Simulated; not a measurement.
# Sn: a trial structure relaxed, part 3 of 3

Aim: relax Sn from this start, random cell with space group Cmmm (No. 65), and see where it ends.

DFT PBE, scalar-relativistic, plane waves, PAW.

**4. Relaxing cell and atoms (candidate A)**

Contents of input.yaml:

```yaml
crystal:
  lattice:
    - [5.0863639986, 0.0, 0.0]
    - [-2.5431819993, 4.4049204357, 0.0]
    - [0.0, 0.0, 3.1429588456]
  atoms:
    - { symbol: Sn, position: [0.6666666667, 0.3333333333, 0.5] }
    - { symbol: Sn, position: [0.3333333333, 0.6666666667, 0.5] }
basis:
  ecutwfc: 420
kpoints:
  mp_grid: { grid: [12, 12, 18] }
hamiltonian:
  xc: pbe
scf:
  occupations: { method: gaussian, width: 0.1 }
output:
  forces: true
  stress: true
  eigenvalues: true
relax:
  adjacent_minimum: "off"
  f_tol: 0.01
  max_steps: 80
  cell: { stress_tol: 0.05 }
```

What it wrote:

```text
Warning: RAYON_NUM_THREADS=1 ignored (pool sized by the plan → 1); use --threads N
Engine: dft, aarch64-unknown-linux-gnu
Pseudopotentials: kind: paw
Pseudopotential: Sn, paw, valence charge 14, recommended cutoff 420 eV (normal), Sn.paw
Functional definition: PBE
  parameter kappa = 0.804
  parameter beta = 0.06672455060314922
  exchange = pbe_x(kappa = kappa, mu = beta*pi^2/3)
  correlation = pbe_c(beta = beta)
Crystal: 2 atoms, lattice volume = 70.418 Å³
Basis set: ecut = 420 eV, 1385 PW (Γ), exchange–correlation on 72×72×48 points (8 copies of the dense FFT grid, shifted against one another)
Bands: 18, of which v1, the nominal top of the filled ones, is band 14 counted from 1 (13 counted from 0)
Symmetry: 24 space group operations
Space group: P6/mmm (ITA 191), of the structure as read, at distance tolerance 4.1e-5 Å
k-points: 190 of 2592
Non-local potential: Sn, projectors of the file, l = 0: 2, l = 1: 2, l = 2: 2, l = 3: 2
PAW form: soft (Blöchl's): semilocal exchange-correlation on the pseudo side does not see the compensation charge
PAW one-centre angular grid: Sn, 590 points (default); XC on 64 Gauss nodes
Initial density: superposition of atomic densities (neutral atoms: chi_scale 0, normalization atom), corrected by the library's trained network
Initial wavefunctions: pseudopotential atomic-orbital guess
Functional: x = pbe(κ = 0.804, μ = 0.2195149727645171), c = pbe(β = 0.06672455060314922)
SCF iter   1: F=—  HF=-12048.101892 eV  |F-HF|=—  |Δ(HF+E_count)|=         —  Δρ=1.35e-3  dr2=2.37e-3  ethr=1.77e-3  ⟨swp⟩=5.9  Hψ=17688  notcnv=0
preconditioner: auto → LDOS  [metal: Δε(μ)=0.005 eV  Ē_g=19.892 eV  σ=0.100 eV  W_gap=0.03  n_scr=8 (ndim 8)  ℏωp=23.4 eV  f_vac=0.113  D(μ)=1.34/eV (n_scr^D=6)  β→1.0]
SCF iter   2: F=—  HF=-12048.100409 eV  |F-HF|=—  |Δ(HF+E_count)|=   1.48e-3  Δρ=6.27e-4  dr2=2.36e-4  ethr=8.48e-6  ⟨swp⟩=2.2  Hψ=7526  notcnv=0  defer=3
SCF iter   3: F=—  HF=-12048.100480 eV  |F-HF|=—  |Δ(HF+E_count)|=   7.18e-5  Δρ=3.80e-4  dr2=7.20e-5  ethr=8.42e-7  ⟨swp⟩=2.0  Hψ=6082  notcnv=0  defer=3
SCF iter   4: F=—  HF=-12048.100440 eV  |F-HF|=—  |Δ(HF+E_count)|=   4.05e-5  Δρ=5.01e-5  dr2=2.71e-6  ethr=2.57e-7  ⟨swp⟩=2.0  Hψ=6075  notcnv=0  defer=3
iter 5 did not close the SCF: its close was put off for the readings that it lacked (scf_convergence_deferred on its scf_iter line)
SCF iter   5: F=-12048.100441 eV  HF=-12048.100441 eV  |F-HF|=2.59e-8  |Δ(HF+E_count)|=   9.26e-7  Δρ=6.27e-6  dr2=2.98e-8  ethr=9.69e-9  ⟨swp⟩=2.8  Hψ=5713  notcnv=0  defer=3
SCF iter   6: F=-12048.100441 eV  HF=-12048.100441 eV  |F-HF|=9.40e-10  |Δ(HF+E_count)|=   3.23e-8  Δρ=1.80e-6  dr2=1.60e-9  ethr=1.06e-10  ⟨swp⟩=3.9  Hψ=14753  notcnv=0
SCF 1 converged in 6 iterations: F = -12048.100441 eV  dr2 = 1.60e-9
relax step   1: F+E_penalty+E_count = -12048.10044090 eV  Δ(F+E_penalty+E_count) = +0.000e0 eV  max|allowed force component| = 3.701e-17 eV/Å  Δτ_max = 0.0000 Å  P = +0.373 GPa  Ω = 70.418 Å³  (6 SCF iters, dr2 threshold 1.00e-7 eV, accepted)
Crystal: 2 atoms, lattice volume = 71.275 Å³
Initial density: handed on by an earlier stage of this run
Initial wavefunctions: those handed on with the density
iter 1 solved again at ethr=9.78e-7 eV; its pass at ethr=3.10e-3 eV (dr2=2.74e-4 eV) is discarded
SCF iter   1: F=—  HF=-12048.104664 eV  |F-HF|=—  |Δ(HF+E_count)|=         —  Δρ=5.58e-4  dr2=2.71e-4  ethr=9.78e-7  ⟨swp⟩=3.5  Hψ=23692  notcnv=0
preconditioner: auto → LDOS  [metal: Δε(μ)=0.022 eV  Ē_g=19.871 eV  σ=0.100 eV  W_gap=0.12  n_scr=8 (ndim 8)  ℏωp=23.3 eV  f_vac=0.120  D(μ)=1.39/eV (n_scr^D=6)  β→1.0]
SCF iter   2: F=—  HF=-12048.104625 eV  |F-HF|=—  |Δ(HF+E_count)|=   3.89e-5  Δρ=1.53e-4  dr2=1.57e-5  ethr=9.67e-7  ⟨swp⟩=2.0  Hψ=4156  notcnv=0
SCF iter   3: F=—  HF=-12048.104638 eV  |F-HF|=—  |Δ(HF+E_count)|=   1.24e-5  Δρ=5.04e-5  dr2=1.92e-6  ethr=5.59e-8  ⟨swp⟩=2.0  Hψ=6099  notcnv=0
SCF iter   4: F=—  HF=-12048.104638 eV  |F-HF|=—  |Δ(HF+E_count)|=   1.59e-7  Δρ=2.79e-5  dr2=5.66e-7  ethr=6.85e-9  ⟨swp⟩=2.0  Hψ=6095  notcnv=0
SCF iter   5: F=-12048.104637 eV  HF=-12048.104637 eV  |F-HF|=7.74e-9  |Δ(HF+E_count)|=   2.81e-7  Δρ=4.56e-6  dr2=1.54e-8  ethr=7.14e-10  ⟨swp⟩=6.6  Hψ=16424  notcnv=0
SCF 2 converged in 5 iterations: F = -12048.104637 eV  dr2 = 1.54e-8
relax step   2: F+E_penalty+E_count = -12048.10463741 eV  Δ(F+E_penalty+E_count) = -4.197e-3 eV  max|allowed force component| = 9.252e-17 eV/Å  Δτ_max = 0.0000 Å  P = -0.058 GPa  Ω = 71.275 Å³  energy of the carried Pulay correction = -1.259e-4 eV  (5 SCF iters, dr2 threshold 2.00e-7 eV, accepted)
Crystal: 2 atoms, lattice volume = 71.089 Å³
Basis set: ecut = 420 eV, 1373 PW (Γ), exchange–correlation on 72×72×48 points (8 copies of the dense FFT grid, shifted against one another)
iter 1 solved again at ethr=3.63e-7 eV; its pass at ethr=3.10e-3 eV (dr2=1.02e-4 eV) is discarded
SCF iter   1: F=—  HF=-12048.105061 eV  |F-HF|=—  |Δ(HF+E_count)|=         —  Δρ=2.81e-4  dr2=8.28e-5  ethr=3.63e-7  ⟨swp⟩=3.0  Hψ=22681  notcnv=0
preconditioner: auto → LDOS  [metal: Δε(μ)=0.002 eV  Ē_g=19.880 eV  σ=0.100 eV  W_gap=0.01  n_scr=8 (ndim 8)  ℏωp=23.3 eV  f_vac=0.119  D(μ)=1.37/eV (n_scr^D=6)  β→1.0]
SCF iter   2: F=—  HF=-12048.105033 eV  |F-HF|=—  |Δ(HF+E_count)|=   2.77e-5  Δρ=8.21e-5  dr2=1.67e-6  ethr=2.96e-7  ⟨swp⟩=2.0  Hψ=4164  notcnv=0
SCF iter   3: F=-12048.105038 eV  HF=-12048.105038 eV  |F-HF|=1.01e-7  |Δ(HF+E_count)|=   4.74e-6  Δρ=1.44e-5  dr2=1.18e-7  ethr=7.14e-10  ⟨swp⟩=7.2  Hψ=17044  notcnv=0
SCF 3 converged in 3 iterations: F = -12048.105038 eV  dr2 = 1.18e-7
relax step   3: F+E_penalty+E_count = -12048.10503783 eV  Δ(F+E_penalty+E_count) = -4.004e-4 eV  max|allowed force component| = 9.252e-17 eV/Å  Δτ_max = 0.0000 Å  P = +0.055 GPa  Ω = 71.089 Å³  energy of the carried Pulay correction = -9.993e-5 eV  (3 SCF iters, dr2 threshold 2.00e-7 eV, accepted)
Crystal: 2 atoms, lattice volume = 71.189 Å³
iter 1 solved again at ethr=8.98e-9 eV; its pass at ethr=3.10e-3 eV (dr2=2.51e-6 eV) is discarded
SCF iter   1: F=—  HF=-12048.105091 eV  |F-HF|=—  |Δ(HF+E_count)|=         —  Δρ=7.03e-5  dr2=5.27e-6  ethr=8.98e-9  ⟨swp⟩=3.1  Hψ=21988  notcnv=0
preconditioner: auto → LDOS  [metal: Δε(μ)=0.018 eV  Ē_g=19.877 eV  σ=0.100 eV  W_gap=0.10  n_scr=8 (ndim 8)  ℏωp=23.3 eV  f_vac=0.119  D(μ)=1.36/eV (n_scr^D=6)  β→1.0]
SCF iter   2: F=—  HF=-12048.105090 eV  |F-HF|=—  |Δ(HF+E_count)|=   9.93e-7  Δρ=1.99e-5  dr2=1.30e-7  ethr=8.98e-9  ⟨swp⟩=2.8  Hψ=5995  notcnv=0
SCF iter   3: F=-12048.105090 eV  HF=-12048.105090 eV  |F-HF|=8.49e-10  |Δ(HF+E_count)|=   2.08e-7  Δρ=4.27e-6  dr2=1.38e-8  ethr=2.29e-10  ⟨swp⟩=6.2  Hψ=14254  notcnv=0
SCF 4 converged in 3 iterations: F = -12048.105090 eV  dr2 = 1.38e-8
relax step   4: F+E_penalty+E_count = -12048.10509008 eV  Δ(F+E_penalty+E_count) = -5.225e-5 eV  max|allowed force component| = 1.850e-17 eV/Å  Δτ_max = 0.0000 Å  P = -0.003 GPa  Ω = 71.189 Å³  energy of the carried Pulay correction = -1.142e-4 eV  (3 SCF iters, dr2 threshold 6.42e-8 eV, accepted)
Initial wavefunctions: pseudopotential atomic-orbital guess (no wavefunctions were taken with the density)
iter 1 solved again at ethr=2.33e-7 eV; its pass at ethr=3.10e-3 eV (dr2=6.51e-5 eV) is discarded
SCF iter   1: F=—  HF=-12048.105208 eV  |F-HF|=—  |Δ(HF+E_count)|=         —  Δρ=1.51e-5  dr2=3.67e-8  ethr=2.33e-7  ⟨swp⟩=2.7  Hψ=25842  notcnv=0
eigensolver tolerance schedule: the retry pair's looser diagonalisation over-reported the residual by 1774.46 of it (diagonalisation noise at 0.15 of the residual, at the tolerance the schedule requests for it); recorded, not acted on — ethr = c·dr2/N_el stays at c = 1.0e-1
preconditioner: auto → LDOS  [metal: Δε(μ)=0.017 eV  Ē_g=19.877 eV  σ=0.100 eV  W_gap=0.10  n_scr=8 (ndim 8)  ℏωp=23.3 eV  f_vac=0.119  D(μ)=1.36/eV (n_scr^D=6)  β→1.0]
SCF iter   2: F=—  HF=-12048.105209 eV  |F-HF|=—  |Δ(HF+E_count)|=   1.34e-6  Δρ=4.15e-6  dr2=6.86e-9  ethr=1.31e-10  ⟨swp⟩=3.0  Hψ=7033  notcnv=0
SCF iter   3: F=—  HF=-12048.105209 eV  |F-HF|=—  |Δ(HF+E_count)|=   2.59e-9  Δρ=1.40e-6  dr2=1.40e-9  ethr=2.45e-11  ⟨swp⟩=2.0  Hψ=6094  notcnv=0
SCF iter   4: F=—  HF=-12048.105209 eV  |F-HF|=—  |Δ(HF+E_count)|=  5.42e-10  Δρ=3.69e-7  dr2=1.41e-10  ethr=5.01e-12  ⟨swp⟩=2.0  Hψ=6067  notcnv=0
SCF iter   5: F=-12048.105209 eV  HF=-12048.105209 eV  |F-HF|=3.64e-12  |Δ(HF+E_count)|=  3.82e-11  Δρ=8.23e-8  dr2=6.23e-12  ethr=1.00e-12  ⟨swp⟩=5.1  Hψ=17581  notcnv=0
SCF 5 converged in 5 iterations: F = -12048.105209 eV  dr2 = 6.23e-12
relax step   5: F+E_penalty+E_count = -12048.10520938 eV  Δ(F+E_penalty+E_count) = -1.193e-4 eV  max|allowed force component| = 3.238e-17 eV/Å  Δτ_max = 0.0000 Å  P = -0.003 GPa  Ω = 71.189 Å³  stress off target by 8.17e-3 GPa  SCF on the basis re-selected at this cell (its energy is not comparable with the rows above)  (5 SCF iters)
basis re-selected at this cell: Δ(F+E_penalty+E_count) = -1.193e-4 eV, ΔP = -0.001 GPa vs the last step (what re-selecting the basis moved, of the pressure what is left beyond the Pulay correction that the steps carried, after the strain that the cell walked since its last selection, with what the two solves' SCF thresholds leave and, on support functions, any second-order correction that the steps lacked; it is no measure of the basis error at this ecutwfc). This SCF's stress stands 8.17e-3 GPa from its target on what of the cell is left free (relax.cell.stress_tol is 5.00e-2 GPa) and its largest allowed force component is 3.24e-17 eV/Å (relax.f_tol is 1.00e-2 eV/Å): within both
SCF converged after 5 iterations
Free energy (F): -12048.105209 eV
Harris-Foulkes:  -12048.105209 eV  (|F-HF|=3.64e-12)
Internal energy: -12048.098388 eV  (E = F + TS)
E sigma→0 (E₀):  -12048.101799 eV
Entropy (-TS):   -0.006821 eV (-3.411 meV/atom)
Fermi energy:    7.107215 eV
--- Per-component energies (eV) ---
  E_band       = -259.977418
  E_kinetic    = 372.158182
  E_local      = -2349.071787  (includes V_loc(G=0)·N_el)
  E_nonlocal   = -64.720213
  E_hartree    = 1341.532637
  E_xc         = -764.118552
  E_vxc        = -190.723918  (∫ρ·V_xc dr)
  E_paw        = -8272.663229  (= ΣΔE_a)
  E_vpaw       = -710.685116  (= ΣTr[D̂ρ^β])
  E_aug_tail   = -0.000001  (compensation charges beyond the density's cutoff)
  E_ewald      = -2311.215426
  E_smearing   = -0.006821  (= −TS)
  E_closure    = 0.000000  (closes the sum)
  Σ components = -12048.105209   (vs F -12048.105209, Δ=0.00e0)
--- Forces (eV/Å), atoms counted from 1 ---
  atom   1  Sn     0.00000000    -0.00000000     0.00000000
  atom   2  Sn    -0.00000000     0.00000000     0.00000000
  max |Σ_I F_I| component: 9.25e-18 eV/Å
--- Stress (GPa, compression-positive) ---
       -0.000505      -0.000000       0.000000
       -0.000000      -0.000505       0.000000
        0.000000       0.000000      -0.008172
  P = ⅓ Tr σ = -0.0031 GPa (-0.031 kbar)
--- Band table (eV; the first three rows and the last of 190) ---
  k-point 0: bands = ["-14.3957", "-14.2290", "-14.2134", "-14.2134", "-14.1304", "-14.1304", "-14.0782", "-14.0782", "-14.0379", "-14.0379", "-2.9833", "2.5486", "5.1317", "5.1317", "8.5953", "8.5953", "11.5881", "12.6025"]
  k-point 1: bands = ["-14.3874", "-14.2199", "-14.2131", "-14.2131", "-14.1338", "-14.1338", "-14.0779", "-14.0779", "-14.0406", "-14.0406", "-2.9359", "2.5947", "5.1782", "5.1782", "8.6426", "8.6426", "11.6332", "11.9343"]
  k-point 2: bands = ["-14.3638", "-14.2122", "-14.2122", "-14.1935", "-14.1436", "-14.1436", "-14.0772", "-14.0772", "-14.0480", "-14.0480", "-2.7937", "2.7338", "5.3161", "5.3161", "8.7835", "8.7835", "10.6169", "11.7692"]
  k-point 189: bands = ["-14.3109", "-14.2590", "-14.1950", "-14.1950", "-14.1861", "-14.1861", "-14.1116", "-13.9579", "-13.9579", "-13.9491", "1.7047", "1.7047", "4.7247", "4.7247", "5.7788", "10.4372", "11.5392", "11.5392"]
--- Relaxed structure (4 steps of the walk, 4 accepted, 1 SCFs on fresh bases) ---
  F+E_penalty+E_count = -12048.10520938 eV   max|allowed force component| = 3.238e-17 eV/Å   (the final SCF, on the basis selected at the relaxed cell)
  cell:  # Å, volume = 71.1894 Å³
    - [5.139648001410112, 0.0, 0.0]
    - [-2.569824000705056, 4.451065735731075, 0.0]
    - [0.0, 0.0, 3.111843371597247]
  atoms:
    - { symbol: Sn, position: [0.6666666666666667, 0.33333333333333337, 0.5] }
    - { symbol: Sn, position: [0.33333333333333337, 0.6666666666666667, 0.5] }
```

Run time: 57 s. Hardware: 1 thread of an Arm CPU, shared host; peak memory 0.48 GiB.

Relaxation path:

| step | E - E(step 1) (eV/cell) | largest force component (eV/Å) | pressure (GPa) | volume (Å³) |
| --- | --- | --- | --- | --- |
| 1 | 0.0000 | 0.0000 | 0.37 | 70.42 |
| 2 | -0.0042 | 0.0000 | -0.06 | 71.28 |
| 3 | -0.0046 | 0.0000 | 0.05 | 71.09 |
| 4 | -0.0046 | 0.0000 | 0.00 | 71.19 |
| 5 | -0.0048 | 0.0000 | 0.00 | 71.19 |

Step 1 is the start. Step 5 repeats the geometry before it on a plane-wave basis chosen anew for that cell, so its energy need not be comparable with the rows above.

|  | before | after | change |
| --- | --- | --- | --- |
| a (Å) | 5.086 | 5.140 | +1.0 % |
| b (Å) | 5.086 | 5.140 | +1.0 % |
| c (Å) | 3.143 | 3.112 | -1.0 % |
| volume (Å³/atom) | 35.21 | 35.59 | +1.1 % |
| shortest distance (Å) | 2.937 | 2.967 | +1.0 % |
| space group (0.01 Å) | P6/mmm | P6/mmm | same |

Forces and stress were held to the start's 24 operations: a distortion of lower symmetry was not tested.

**5. What came out**

This closing draws on all 3 parts. Changes of volume or cell count from the first structure of part 1.

Rows marked E are candidates relaxed earlier by the same steps.

```
candidate                                       start  space group at the end  atoms  volume (Å³/atom)  energy above the lowest (meV/atom)  gap on the mesh (eV)
       E1                     Si type (Ia-3, No. 206)                    Ia-3      8             33.35                                 0.0                  0.00
        A  random cell with space group Cmmm (No. 65)                  P6/mmm      2             35.59                                76.4                  0.00
```

In words: E1 (Ia-3) is lowest, 76 meV/atom under A. The ranking holds among these candidates alone. Candidate A ended in another space group than at the start: Cmmm to P6/mmm.
